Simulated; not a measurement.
# Ba3YW: a trial structure relaxed, part 3 of 3

The task: take a trial cell of Ba3YW to zero force and stress.

DFT PBE, scalar-relativistic, plane waves, PAW.

### 5 A further run, with the input changed

Contents of input.yaml:

```yaml
crystal:
  lattice:
    - [4.4527565672, 0.0, 0.0]
    - [0.0, 4.4527565672, 0.0]
    - [0.0, 0.0, 10.7379515305]
  atoms:
    - { symbol: Ba, position: [0.0, 0.0, 0.2758047233] }
    - { symbol: Ba, position: [0.0, 0.0, 0.7241952767] }
    - { symbol: Ba, position: [0.5, 0.5, 0.0] }
    - { symbol: "Y", position: [0.5, 0.5, 0.5] }
    - { symbol: W, position: [0.0, 0.0, 0.0] }
basis:
  ecutwfc: 420
kpoints:
  mp_grid: { grid: [0, 8, 4] }
hamiltonian:
  xc: pbe
scf:
  occupations: { method: gaussian, width: 0.1 }
  max_iter: 75
output:
  forces: true
  eigenvalues: true
  stress: true
```

Run with:

```bash
dft run input.yaml --threads 1 --pin off --max-ram 2560MiB --backend cpu --events-out ev --progress --plain --runs-dir out
```

What it wrote:

```text
Error: invalid value for `kpoints.mp_grid.grid`: each dimension must be in 1..=255
```

Wall time 0.12 s (1 thread of Arm Neoverse N1, shared host); peak memory 0.079 GiB.

### 6 Diagnosis

The program refused the input before any cycle. The line that matters: «invalid value for `kpoints.mp_grid.grid`: each dimension must be in 1..=255»

Look at the input: kpoints.mp_grid.grid is [0, 8, 4]. No mesh follows from the k-point block as it stands.

Remedy: set kpoints.mp_grid.grid to [8, 8, 4].

### 7 Results

What follows sums up all 3 parts. Changes of volume or cell count from the first structure of part 1.

```
                              quantity                                                                       value
symmetry at the end (tolerance 0.05 Å)                                                space group P4/mmm (No. 123)
                     conventional cell  a = 4.453 Å, b = 4.453 Å, c = 10.738 Å, α = 90.00°, β = 90.00°, γ = 90.00°
                                volume                                                               42.58 Å³/atom
              energy over the elements                                                               +1.15 eV/atom
                       gap on the mesh                                                                none (metal)
```

In words: The space group P4/mmm (No. 123) is kept, and the volume per atom grows by 28.3 % from the first guess. The formation energy is positive, so the separate elements lie lower. No finished test with a distortion of lower symmetry is shown, so the end may be a saddle point. The runs treat W without spin-orbit coupling.
